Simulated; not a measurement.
# SrCuSi: the cost of one run

Program: an electronic-structure code. Level of theory: DFT PBE, scalar-relativistic, plane waves, PAW. These are calculated values, not measurements.

## 1. The starting structure

Symmetry: P6_3/mmc, No. 194, hexagonal system. Conventional cell: a = 4.089 Å, b = 4.089 Å, c = 9.365 Å, α = 90.00°, β = 90.00°, γ = 120.00°. Around Sr (site symmetry -3m) lie 6 Si at 3.32 Å and 6 Cu at 3.32 Å. Si (site symmetry -6m2) has 3 Cu at 2.36 Å and 6 Sr at 3.32 Å as nearest neighbours. Cu (site symmetry -6m2) has 3 Si at 2.36 Å as nearest neighbours.

Structure file:

```
Sr Si Cu
1.0
     4.08884    0.00000    0.00000
    -2.04442    3.54104    0.00000
     0.00000    0.00000    9.36502
Sr Si Cu
2 2 2
Direct
  0.00000 0.00000 0.50000
  0.00000 0.00000 0.00000
  0.66667 0.33333 0.75000
  0.33333 0.66667 0.25000
  0.66667 0.33333 0.25000
  0.33333 0.66667 0.75000
```

This is candidate A: structure listed in a database for this formula (P6_3/mmc, No. 194).

(A quick probe on a coarse mesh, which set the mesh and smearing, is not shown.)

## 3. Full relaxation (candidate A)

Input file input.yaml:

```yaml
crystal:
  lattice:
    - [4.0888435948, 0.0, 0.0]
    - [-2.0444217974, 3.5410424252, 0.0]
    - [0.0, 0.0, 9.36501954]
  atoms:
    - { symbol: Sr, position: [0.0, 0.0, 0.5] }
    - { symbol: Sr, position: [0.0, 0.0, 0.0] }
    - { symbol: Si, position: [0.66666667, 0.33333333, 0.75] }
    - { symbol: Si, position: [0.33333333, 0.66666667, 0.25] }
    - { symbol: Cu, position: [0.66666667, 0.33333333, 0.25] }
    - { symbol: Cu, position: [0.33333333, 0.66666667, 0.75] }
basis:
  ecutwfc: 420
kpoints:
  mp_grid: { grid: [12, 12, 4] }
hamiltonian:
  xc: pbe
scf:
  occupations: { method: gaussian, width: 0.1 }
output:
  forces: true
  stress: true
  eigenvalues: true
relax:
  adjacent_minimum: "off"
  f_tol: 0.01
  max_steps: 80
  cell: { stress_tol: 0.05 }
```

Run with:

```
dft run input.yaml --threads 1 --pin off --max-ram 2560MiB --backend cpu --events-out ev --progress --plain --runs-dir out
```

Q: Estimate wall time and peak memory on 1 thread of Intel Xeon Platinum 8259CL at 2.50GHz (Skylake/Cascade Lake), shared host.

About 66 s, with a peak of 0.65 GiB.
